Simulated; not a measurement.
# BTe: a trial structure relaxed, part 2 of 2

Where does BTe go from the start given, random cell with space group I4_1md (No. 109)?

DFT PBE, scalar-relativistic, plane waves, PAW. The steps go on from the part before.

### Step 4. The relaxation

File input.yaml:

```yaml
crystal:
  lattice:
    - [-2.9707307963, 2.9707307963, 2.3986689812]
    - [2.9707307963, -2.9707307963, 2.3986689812]
    - [2.9707307963, 2.9707307963, -2.3986689812]
  atoms:
    - { symbol: B, position: [0.0, 0.0, 0.0] }
    - { symbol: B, position: [0.75, 0.25, 0.5] }
    - { symbol: Te, position: [0.25, 0.75, 0.5] }
    - { symbol: Te, position: [0.5, 0.5, 0.0] }
basis:
  ecutwfc: 420
kpoints:
  mp_grid: { grid: [12, 12, 12] }
hamiltonian:
  xc: pbe
scf:
  occupations: { method: gaussian, width: 0.1 }
output:
  forces: true
  stress: true
  eigenvalues: true
  write_density: true
  write_potential: true
  elf: true
  volumetric_format: npy
relax:
  adjacent_minimum: "off"
  f_tol: 0.01
  max_steps: 80
  cell: { stress_tol: 0.05 }
```

The run is started by

```console
dft run input.yaml --threads 1 --pin off --max-ram 2560MiB --backend cpu --events-out ev --progress --plain --runs-dir out
```

The program printed:

```text
Warning: RAYON_NUM_THREADS=1 ignored (pool sized by the plan → 1); use --threads N
Engine: dft, aarch64-unknown-linux-gnu
Pseudopotentials: kind: paw
Pseudopotential: B, paw, valence charge 3, recommended cutoff 420 eV (normal), B.paw
Pseudopotential: Te, paw, valence charge 16, recommended cutoff 420 eV (normal), Te.paw
Functional definition: PBE
  parameter kappa = 0.804
  parameter beta = 0.06672455060314922
  exchange = pbe_x(kappa = kappa, mu = beta*pi^2/3)
  correlation = pbe_c(beta = beta)
Crystal: 4 atoms, lattice volume = 84.675 Å³
Basis set: ecut = 420 eV, 1621 PW (Γ), exchange–correlation on 72×72×72 points (8 copies of the dense FFT grid, shifted against one another)
Bands: 23, of which v1, the nominal top of the filled ones, is band 19 counted from 1 (18 counted from 0)
Symmetry: 16 space group operations
Space group: I41/amd (ITA 141), of the structure as read, at distance tolerance 4.4e-5 Å
k-points: 163 of 1728
Non-local potential: B, projectors of the file, l = 0: 2, l = 1: 2, l = 2: 1
Non-local potential: Te, projectors of the file, l = 0: 2, l = 1: 2, l = 2: 2, l = 3: 2
PAW form: soft (Blöchl's): semilocal exchange-correlation on the pseudo side does not see the compensation charge
PAW one-centre angular grid: B, 110 points (default); XC on 64 Gauss nodes
PAW one-centre angular grid: Te, 590 points (default); XC on 64 Gauss nodes
Initial density: superposition of atomic densities (neutral atoms: chi_scale 0, normalization atom), corrected by the library's trained network
Initial wavefunctions: pseudopotential atomic-orbital guess
Functional: x = pbe(κ = 0.804, μ = 0.2195149727645171), c = pbe(β = 0.06672455060314922)
SCF iter   1: F=—  HF=-14264.603306 eV  |F-HF|=—  |Δ(HF+E_count)|=         —  Δρ=4.50e-3  dr2=3.68e-2  ethr=1.77e-3  ⟨swp⟩=6.8  Hψ=18111  notcnv=0
preconditioner: auto → Kerker (q_TF=auto, 2.387 Å⁻¹)  [metal: Δε(μ)=0.005 eV  Ē_g=7.140 eV  σ=0.100 eV  W_gap=0.03  n_scr=16 (ndim 8)  ℏωp=17.1 eV  f_vac=0.000  D(μ)=2.07/eV (n_scr^D=12)]
SCF iter   2: F=—  HF=-14264.594688 eV  |F-HF|=—  |Δ(HF+E_count)|=   8.62e-3  Δρ=1.99e-3  dr2=5.82e-3  ethr=9.70e-5  ⟨swp⟩=1.7  Hψ=5385  notcnv=0
SCF iter   3: F=—  HF=-14264.593514 eV  |F-HF|=—  |Δ(HF+E_count)|=   1.17e-3  Δρ=6.46e-4  dr2=4.37e-4  ethr=1.53e-5  ⟨swp⟩=2.0  Hψ=4902  notcnv=0
SCF iter   4: F=—  HF=-14264.593472 eV  |F-HF|=—  |Δ(HF+E_count)|=   4.25e-5  Δρ=1.70e-4  dr2=3.25e-5  ethr=1.15e-6  ⟨swp⟩=2.2  Hψ=5061  notcnv=0
SCF iter   5: F=—  HF=-14264.593477 eV  |F-HF|=—  |Δ(HF+E_count)|=   5.18e-6  Δρ=5.49e-5  dr2=2.97e-6  ethr=8.54e-8  ⟨swp⟩=2.2  Hψ=5259  notcnv=0
SCF iter   6: F=-14264.593479 eV  HF=-14264.593478 eV  |F-HF|=3.90e-8  |Δ(HF+E_count)|=   1.76e-6  Δρ=1.12e-5  dr2=9.52e-8  ethr=2.63e-10  ⟨swp⟩=9.2  Hψ=29446  notcnv=0
SCF 1 converged in 6 iterations: F = -14264.593479 eV  dr2 = 9.52e-8
relax step   1: F+E_penalty+E_count = -14264.59347851 eV  Δ(F+E_penalty+E_count) = +0.000e0 eV  max|allowed force component| = 5.204e-18 eV/Å  Δτ_max = 0.0000 Å  P = -0.389 GPa  Ω = 84.675 Å³  (6 SCF iters, dr2 threshold 1.00e-7 eV, accepted)
Crystal: 4 atoms, lattice volume = 86.124 Å³
Basis set: ecut = 420 eV, 1679 PW (Γ), exchange–correlation on 72×72×72 points (8 copies of the dense FFT grid, shifted against one another)
Initial density: handed on by an earlier stage of this run
Initial wavefunctions: those handed on with the density
iter 1 solved again at ethr=1.51e-6 eV; its pass at ethr=3.10e-3 eV (dr2=5.75e-4 eV) is discarded
SCF iter   1: F=—  HF=-14264.611900 eV  |F-HF|=—  |Δ(HF+E_count)|=         —  Δρ=9.20e-4  dr2=6.45e-4  ethr=1.51e-6  ⟨swp⟩=2.3  Hψ=25719  notcnv=0
preconditioner: auto → Kerker (q_TF=auto, 2.381 Å⁻¹)  [metal: Δε(μ)=0.023 eV  Ē_g=7.073 eV  σ=0.100 eV  W_gap=0.13  n_scr=16 (ndim 8)  ℏωp=17.0 eV  f_vac=0.000  D(μ)=2.18/eV (n_scr^D=16)]
SCF iter   2: F=—  HF=-14264.611874 eV  |F-HF|=—  |Δ(HF+E_count)|=   2.65e-5  Δρ=5.69e-4  dr2=2.58e-4  ethr=1.51e-6  ⟨swp⟩=1.0  Hψ=3749  notcnv=0
SCF iter   3: F=—  HF=-14264.611858 eV  |F-HF|=—  |Δ(HF+E_count)|=   1.58e-5  Δρ=5.85e-5  dr2=2.11e-6  ethr=6.80e-7  ⟨swp⟩=2.0  Hψ=4841  notcnv=0
SCF iter   4: F=-14264.611860 eV  HF=-14264.611860 eV  |F-HF|=7.79e-8  |Δ(HF+E_count)|=   2.35e-6  Δρ=1.42e-5  dr2=2.15e-7  ethr=1.05e-9  ⟨swp⟩=11.3  Hψ=30061  notcnv=0
SCF 2 converged in 4 iterations: F = -14264.611860 eV  dr2 = 2.15e-7
relax step   2: F+E_penalty+E_count = -14264.61186026 eV  Δ(F+E_penalty+E_count) = -1.838e-2 eV  max|allowed force component| = 5.204e-18 eV/Å  Δτ_max = 0.0000 Å  P = -0.407 GPa  Ω = 86.124 Å³  energy of the carried Pulay correction = -3.980e-4 eV  (4 SCF iters, dr2 threshold 4.00e-7 eV, accepted)
Crystal: 4 atoms, lattice volume = 85.279 Å³
Basis set: ecut = 420 eV, 1663 PW (Γ), exchange–correlation on 72×72×72 points (8 copies of the dense FFT grid, shifted against one another)
iter 1 solved again at ethr=3.18e-5 eV; its pass at ethr=3.10e-3 eV (dr2=1.21e-2 eV) is discarded
SCF iter   1: F=—  HF=-14264.610526 eV  |F-HF|=—  |Δ(HF+E_count)|=         —  Δρ=2.70e-3  dr2=1.26e-2  ethr=3.18e-5  ⟨swp⟩=1.5  Hψ=22249  notcnv=0
preconditioner: auto → Kerker (q_TF=auto, 2.384 Å⁻¹)  [metal: Δε(μ)=0.005 eV  Ē_g=7.121 eV  σ=0.100 eV  W_gap=0.03  n_scr=16 (ndim 8)  ℏωp=17.1 eV  f_vac=0.000  D(μ)=2.26/eV (n_scr^D=16)]
SCF iter   2: F=—  HF=-14264.607786 eV  |F-HF|=—  |Δ(HF+E_count)|=   2.74e-3  Δρ=1.06e-3  dr2=1.59e-3  ethr=3.18e-5  ⟨swp⟩=2.0  Hψ=4419  notcnv=0
SCF iter   3: F=—  HF=-14264.607381 eV  |F-HF|=—  |Δ(HF+E_count)|=   4.05e-4  Δρ=3.29e-4  dr2=1.17e-4  ethr=4.18e-6  ⟨swp⟩=2.0  Hψ=4876  notcnv=0
SCF iter   4: F=—  HF=-14264.607351 eV  |F-HF|=—  |Δ(HF+E_count)|=   2.93e-5  Δρ=6.42e-5  dr2=5.99e-6  ethr=3.08e-7  ⟨swp⟩=2.0  Hψ=4994  notcnv=0
SCF iter   5: F=—  HF=-14264.607352 eV  |F-HF|=—  |Δ(HF+E_count)|=   1.80e-7  Δρ=2.76e-5  dr2=8.43e-7  ethr=1.58e-8  ⟨swp⟩=2.6  Hψ=5556  notcnv=0
SCF iter   6: F=-14264.607352 eV  HF=-14264.607352 eV  |F-HF|=2.54e-8  |Δ(HF+E_count)|=   4.03e-7  Δρ=5.46e-6  dr2=2.23e-8  ethr=1.05e-9  ⟨swp⟩=10.7  Hψ=27599  notcnv=0
SCF 3 converged in 6 iterations: F = -14264.607352 eV  dr2 = 2.23e-8
relax step   3: F+E_penalty+E_count = -14264.60735210 eV  Δ(F+E_penalty+E_count) = +4.508e-3 eV  max|allowed force component| = 1.388e-17 eV/Å  Δτ_max = 0.0000 Å  P = +1.137 GPa  Ω = 85.279 Å³  energy of the carried Pulay correction = -1.135e-5 eV  (6 SCF iters, dr2 threshold 4.00e-7 eV, rejected (line search))
Crystal: 4 atoms, lattice volume = 86.455 Å³
Basis set: ecut = 420 eV, 1695 PW (Γ), exchange–correlation on 72×72×72 points (8 copies of the dense FFT grid, shifted against one another)
iter 1 solved again at ethr=2.35e-5 eV; its pass at ethr=3.10e-3 eV (dr2=8.95e-3 eV) is discarded
SCF iter   1: F=—  HF=-14264.617790 eV  |F-HF|=—  |Δ(HF+E_count)|=         —  Δρ=2.17e-3  dr2=9.28e-3  ethr=2.35e-5  ⟨swp⟩=1.2  Hψ=21810  notcnv=0
preconditioner: auto → Kerker (q_TF=auto, 2.379 Å⁻¹)  [metal: Δε(μ)=0.001 eV  Ē_g=7.081 eV  σ=0.100 eV  W_gap=0.01  n_scr=16 (ndim 8)  ℏωp=16.9 eV  f_vac=0.000  D(μ)=2.31/eV (n_scr^D=16)]
SCF iter   2: F=—  HF=-14264.615830 eV  |F-HF|=—  |Δ(HF+E_count)|=   1.96e-3  Δρ=7.78e-4  dr2=1.06e-3  ethr=2.35e-5  ⟨swp⟩=1.9  Hψ=4239  notcnv=0
SCF iter   3: F=—  HF=-14264.615572 eV  |F-HF|=—  |Δ(HF+E_count)|=   2.58e-4  Δρ=2.28e-4  dr2=5.95e-5  ethr=2.80e-6  ⟨swp⟩=2.0  Hψ=4869  notcnv=0
SCF iter   4: F=—  HF=-14264.615562 eV  |F-HF|=—  |Δ(HF+E_count)|=   9.83e-6  Δρ=5.33e-5  dr2=4.13e-6  ethr=1.57e-7  ⟨swp⟩=2.1  Hψ=4926  notcnv=0
SCF iter   5: F=—  HF=-14264.615562 eV  |F-HF|=—  |Δ(HF+E_count)|=   1.34e-7  Δρ=2.08e-5  dr2=4.95e-7  ethr=1.09e-8  ⟨swp⟩=2.4  Hψ=5525  notcnv=0
SCF iter   6: F=—  HF=-14264.615562 eV  |F-HF|=—  |Δ(HF+E_count)|=   4.54e-7  Δρ=3.72e-6  dr2=1.04e-8  ethr=1.30e-9  ⟨swp⟩=2.0  Hψ=5055  notcnv=0
SCF iter   7: F=—  HF=-14264.615562 eV  |F-HF|=—  |Δ(HF+E_count)|=   1.58e-8  Δρ=8.24e-7  dr2=5.38e-10  ethr=2.74e-11  ⟨swp⟩=2.0  Hψ=5238  notcnv=0
SCF iter   8: F=-14264.615562 eV  HF=-14264.615562 eV  |F-HF|=3.64e-12  |Δ(HF+E_count)|=  5.26e-10  Δρ=1.37e-7  dr2=2.38e-11  ethr=1.00e-12  ⟨swp⟩=7.1  Hψ=19487  notcnv=0
SCF 4 converged in 8 iterations: F = -14264.615562 eV  dr2 = 2.38e-11
relax step   4: F+E_penalty+E_count = -14264.61556183 eV  Δ(F+E_penalty+E_count) = -3.702e-3 eV  max|allowed force component| = 1.409e-17 eV/Å  Δτ_max = 0.0000 Å  P = -0.074 GPa  Ω = 86.455 Å³  energy of the carried Pulay correction = -4.602e-4 eV  (8 SCF iters, accepted)
Crystal: 4 atoms, lattice volume = 86.309 Å³
iter 1 solved again at ethr=1.70e-7 eV; its pass at ethr=3.10e-3 eV (dr2=6.44e-5 eV) is discarded
SCF iter   1: F=—  HF=-14264.615657 eV  |F-HF|=—  |Δ(HF+E_count)|=         —  Δρ=1.79e-4  dr2=6.88e-5  ethr=1.70e-7  ⟨swp⟩=2.1  Hψ=21316  notcnv=0
preconditioner: auto → Kerker (q_TF=auto, 2.380 Å⁻¹)  [metal: Δε(μ)=0.015 eV  Ē_g=7.077 eV  σ=0.100 eV  W_gap=0.08  n_scr=16 (ndim 8)  ℏωp=17.0 eV  f_vac=0.000  D(μ)=2.29/eV (n_scr^D=16)]
SCF iter   2: F=—  HF=-14264.615648 eV  |F-HF|=—  |Δ(HF+E_count)|=   8.40e-6  Δρ=5.82e-5  dr2=7.32e-6  ethr=1.70e-7  ⟨swp⟩=2.0  Hψ=4567  notcnv=0
SCF iter   3: F=—  HF=-14264.615643 eV  |F-HF|=—  |Δ(HF+E_count)|=   5.44e-6  Δρ=1.63e-5  dr2=3.49e-7  ethr=1.93e-8  ⟨swp⟩=2.0  Hψ=4664  notcnv=0
SCF iter   4: F=-14264.615643 eV  HF=-14264.615643 eV  |F-HF|=3.15e-10  |Δ(HF+E_count)|=   3.51e-8  Δρ=5.61e-6  dr2=3.83e-8  ethr=1.42e-10  ⟨swp⟩=9.3  Hψ=24844  notcnv=0
SCF 5 converged in 4 iterations: F = -14264.615643 eV  dr2 = 3.83e-8
relax step   5: F+E_penalty+E_count = -14264.61564277 eV  Δ(F+E_penalty+E_count) = -8.094e-5 eV  max|allowed force component| = 9.758e-19 eV/Å  Δτ_max = 0.0000 Å  P = +0.013 GPa  Ω = 86.309 Å³  energy of the carried Pulay correction = -4.097e-4 eV  (4 SCF iters, dr2 threshold 5.40e-8 eV, accepted)
Initial wavefunctions: pseudopotential atomic-orbital guess (no wavefunctions were taken with the density)
iter 1 solved again at ethr=7.38e-8 eV; its pass at ethr=3.10e-3 eV (dr2=2.80e-5 eV) is discarded
SCF iter   1: F=—  HF=-14264.615886 eV  |F-HF|=—  |Δ(HF+E_count)|=         —  Δρ=1.87e-4  dr2=7.98e-7  ethr=7.38e-8  ⟨swp⟩=3.7  Hψ=29064  notcnv=0
preconditioner: auto → Kerker (q_TF=auto, 2.380 Å⁻¹)  [metal: Δε(μ)=0.016 eV  Ē_g=7.079 eV  σ=0.100 eV  W_gap=0.09  n_scr=16 (ndim 8)  ℏωp=17.0 eV  f_vac=0.000  D(μ)=2.29/eV (n_scr^D=16)]
SCF iter   2: F=—  HF=-14264.616120 eV  |F-HF|=—  |Δ(HF+E_count)|=   2.34e-4  Δρ=9.50e-5  dr2=2.17e-7  ethr=2.10e-9  ⟨swp⟩=2.3  Hψ=5899  notcnv=0
SCF iter   3: F=—  HF=-14264.616200 eV  |F-HF|=—  |Δ(HF+E_count)|=   8.07e-5  Δρ=4.16e-6  dr2=5.36e-9  ethr=5.70e-10  ⟨swp⟩=2.0  Hψ=4886  notcnv=0
SCF iter   4: F=—  HF=-14264.616200 eV  |F-HF|=—  |Δ(HF+E_count)|=   1.06e-7  Δρ=1.35e-6  dr2=1.34e-9  ethr=1.41e-11  ⟨swp⟩=2.1  Hψ=5383  notcnv=0
SCF iter   5: F=-14264.616200 eV  HF=-14264.616200 eV  |F-HF|=4.73e-11  |Δ(HF+E_count)|=   7.81e-9  Δρ=2.17e-7  dr2=3.74e-11  ethr=1.00e-12  ⟨swp⟩=5.7  Hψ=21892  notcnv=0
SCF 6 converged in 5 iterations: F = -14264.616200 eV  dr2 = 3.74e-11
relax step   6: F+E_penalty+E_count = -14264.61620047 eV  Δ(F+E_penalty+E_count) = -5.577e-4 eV  max|allowed force component| = 2.060e-18 eV/Å  Δτ_max = 0.0000 Å  P = +0.017 GPa  Ω = 86.309 Å³  stress off target by 1.75e-2 GPa  SCF on the basis re-selected at this cell (its energy is not comparable with the rows above)  (5 SCF iters)
basis re-selected at this cell: Δ(F+E_penalty+E_count) = -5.577e-4 eV, ΔP = +0.004 GPa vs the last step (what re-selecting the basis moved, of the pressure what is left beyond the Pulay correction that the steps carried, after the strain that the cell walked since its last selection, with what the two solves' SCF thresholds leave and, on support functions, any second-order correction that the steps lacked; it is no measure of the basis error at this ecutwfc). This SCF's stress stands 1.75e-2 GPa from its target on what of the cell is left free (relax.cell.stress_tol is 5.00e-2 GPa) and its largest allowed force component is 2.06e-18 eV/Å (relax.f_tol is 1.00e-2 eV/Å): within both
SCF converged after 5 iterations
Free energy (F): -14264.616200 eV
Harris-Foulkes:  -14264.616200 eV  (|F-HF|=4.73e-11)
Internal energy: -14264.604731 eV  (E = F + TS)
E sigma→0 (E₀):  -14264.610466 eV
Entropy (-TS):   -0.011469 eV (-2.867 meV/atom)
Fermi energy:    8.645708 eV
--- Per-component energies (eV) ---
  E_band       = -521.825404
  E_kinetic    = 434.390612
  E_local      = -2665.659284  (includes V_loc(G=0)·N_el)
  E_nonlocal   = -590.427342
  E_hartree    = 1669.535462
  E_xc         = -305.634153
  E_vxc        = -275.074792  (∫ρ·V_xc dr)
  E_paw        = -9481.051198  (= ΣΔE_a)
  E_vpaw       = -764.125082  (= ΣTr[D̂ρ^β])
  E_aug_tail   = -0.000370  (compensation charges beyond the density's cutoff)
  E_ewald      = -3325.758459
  E_smearing   = -0.011469  (= −TS)
  E_closure    = -0.000000  (closes the sum)
  Σ components = -14264.616200   (vs F -14264.616200, Δ=0.00e0)
--- Forces (eV/Å), atoms counted from 1 ---
  atom   1  B      0.00000000     0.00000000     0.00000000
  atom   2  B      0.00000000     0.00000000     0.00000000
  atom   3  Te     0.00000000     0.00000000     0.00000000
  atom   4  Te     0.00000000    -0.00000000     0.00000000
  max |Σ_I F_I| component: 6.51e-18 eV/Å
--- Stress (GPa, compression-positive) ---
        0.017527       0.000000       0.000000
        0.000000       0.017527      -0.000000
        0.000000      -0.000000       0.015910
  P = ⅓ Tr σ = 0.0170 GPa (0.170 kbar)
--- Band table (eV; the first three rows and the last of 163) ---
  k-point 0: bands = ["-28.8950", "-28.8946", "-28.8700", "-28.8700", "-28.8607", "-28.8607", "-28.8495", "-28.8336", "-28.8114", "-28.7952", "-5.2110", "-1.5657", "3.7217", "3.7479", "4.1921", "4.1921", "5.0140", "5.2127", "8.8672", "8.8672", "9.5234", "9.5234", "10.2344"]
  k-point 1: bands = ["-28.8952", "-28.8949", "-28.8701", "-28.8696", "-28.8623", "-28.8607", "-28.8471", "-28.8332", "-28.8117", "-28.7958", "-5.1679", "-1.6663", "3.6851", "3.6918", "4.2501", "4.2900", "4.9806", "5.1952", "8.8656", "8.8688", "9.6025", "9.6041", "10.1201"]
  k-point 2: bands = ["-28.8958", "-28.8957", "-28.8704", "-28.8684", "-28.8653", "-28.8606", "-28.8419", "-28.8320", "-28.8128", "-28.7977", "-5.0394", "-1.9448", "3.5663", "3.6125", "4.3964", "4.5207", "4.8942", "5.1714", "8.7130", "8.7246", "9.8251", "9.8386", "10.0004"]
  k-point 162: bands = ["-28.8956", "-28.8956", "-28.8706", "-28.8706", "-28.8597", "-28.8597", "-28.8222", "-28.8222", "-28.8218", "-28.8218", "-3.4285", "-3.4285", "2.5530", "2.5530", "2.7365", "2.7365", "6.0360", "6.0360", "10.4744", "10.4744", "10.7390", "10.7390", "11.1580"]
--- Relaxed structure (5 steps of the walk, 4 accepted, 1 SCFs on fresh bases) ---
  F+E_penalty+E_count = -14264.61620047 eV   max|allowed force component| = 2.060e-18 eV/Å   (the final SCF, on the basis selected at the relaxed cell)
  cell:  # Å, volume = 86.3093 Å³
    - [-3.0311603276594057, 3.0311603276594057, 2.34844201729601]
    - [3.0311603276594057, -3.0311603276594057, 2.34844201729601]
    - [3.0311603276594057, 3.0311603276594057, -2.34844201729601]
  atoms:
    - { symbol: B, position: [4.639818567468646e-35, 5.975674691934286e-35, 8.92681106870404e-36] }
    - { symbol: B, position: [0.75, 0.25, 0.5] }
    - { symbol: Te, position: [0.25, 0.75, 0.5] }
    - { symbol: Te, position: [0.5, 0.5, -4.366554956484274e-35] }
```

It took 2.2 min on 1 thread of Arm Neoverse V1, shared host; peak memory 0.54 GiB.

Relaxation path:

```
step  energy from step 1 (eV/cell)  largest force component (eV/Å)  pressure (GPa)  volume (Å³)
   1                        0.0000                          0.0000           -0.39        84.68
   2                       -0.0184                          0.0000           -0.41        86.12
   3                       -0.0139                          0.0000            1.14        85.28
   4                       -0.0221                          0.0000           -0.07        86.46
   5                       -0.0222                          0.0000            0.01        86.31
   6                       -0.0227                          0.0000            0.02        86.31
```

Step 1 is the start. Step 6 repeats the geometry before it on a plane-wave basis chosen anew for that cell, so its energy need not be comparable with the rows above. Step 3 was tried and not accepted.

Lengths and angles in the start's conventional setting:

|  | before | after | change |
| --- | --- | --- | --- |
| a (Å) | 5.941 | 6.062 | +2.0 % |
| b (Å) | 5.941 | 6.062 | +2.0 % |
| c (Å) | 4.797 | 4.697 | -2.1 % |
| volume (Å³/atom) | 21.17 | 21.58 | +1.9 % |
| shortest distance (Å) | 2.399 | 2.348 | -2.1 % |
| space group (0.01 Å) | I4_1/amd | I4_1/amd | same |

Forces and stress were held to the start's 16 operations: a distortion of lower symmetry was not tested.

Axes a, b and c in the maps are those of this run's conventional cell (a, b, c = 6.062, 6.062, 4.697 Å).

Density in a lattice plane of the grid's cell (edges 6.06 and 4.70 Å, at 0.000 of the third edge), which holds B and Te.

Ten even steps from ' ' (0.09 e/Å³) to '@' (16.97 e/Å³):
```
                                                
                                                
                                                
                                                
                                                
::..                                          ..
##++::                                      ::++
@@##--                                      --##
##++::                                      ::++
::..                  ..::..                  ..
                    ::++##++::                  
                    --##@@##--                  
                    ::++##++::                  
                      ..::..                    
                                                
                                                
```
Columns run along the first of these edges and rows up along the second, over one cell in 24 and 16 even steps from the bottom left corner. Atoms in the plane (fractional): B at (0.00, 0.00), B at (0.50, 0.75), Te at (0.50, 0.25), Te at (0.00, 0.50).

ELF in the same plane.

Values, 10 rows by 12 columns:
```
0.69 0.79 0.57 0.17 0.47 0.80 0.86 0.80 0.47 0.17 0.57 0.79
0.78 0.68 0.38 0.18 0.63 0.61 0.17 0.61 0.63 0.18 0.38 0.68
0.45 0.48 0.47 0.22 0.58 0.60 0.17 0.60 0.58 0.22 0.47 0.48
0.10 0.34 0.56 0.31 0.36 0.77 0.86 0.77 0.36 0.31 0.56 0.33
0.22 0.15 0.55 0.37 0.28 0.51 0.58 0.51 0.28 0.37 0.55 0.15
0.10 0.33 0.52 0.32 0.46 0.43 0.33 0.43 0.46 0.32 0.52 0.33
0.45 0.45 0.37 0.34 0.54 0.20 0.01 0.20 0.54 0.34 0.37 0.45
0.78 0.63 0.27 0.36 0.56 0.20 0.01 0.20 0.56 0.36 0.27 0.63
0.69 0.77 0.48 0.26 0.54 0.44 0.33 0.44 0.54 0.26 0.48 0.77
0.02 0.47 0.63 0.20 0.38 0.55 0.58 0.55 0.38 0.20 0.63 0.47
```
Columns run along the first of these edges and rows up along the second, over one cell in 12 and 10 even steps from the bottom left corner. Atoms in the plane (fractional): B at (0.00, 0.00), B at (0.50, 0.75), Te at (0.50, 0.25), Te at (0.00, 0.50).

Both are smooth fields of the valence electrons: close to the nuclei they are not physical.

The highest ELF values outside the cores: 0.87 on the B–Te line, 0.8 Å from B; 0.62 beside Te, off the lines to its neighbours, 1.2 Å from Te.

### Step 5. Results

What follows sums up all 2 parts. Changes of volume or cell count from the first structure of part 1.

Formation energies count from the elements, computed with the same settings in runs not shown here.

| quantity | value |
| --- | --- |
| cell (conventional) | a = 6.062 Å, b = 6.062 Å, c = 4.697 Å, α = 90.00°, β = 90.00°, γ = 90.00° |
| space group | I4_1/amd (No. 141) |
| volume | 21.58 Å³/atom |
| gap on the mesh | none (metal) |
| formation energy from the elements | +1.784 eV/atom |

What this shows: The structure ended in another space group than at the start: I4_1md to I4_1/amd. The formation energy of +1.78 eV/atom is positive, so the elements lie lower than this structure; another structure of the compound can lie lower. Spin-orbit coupling is left out for Te.
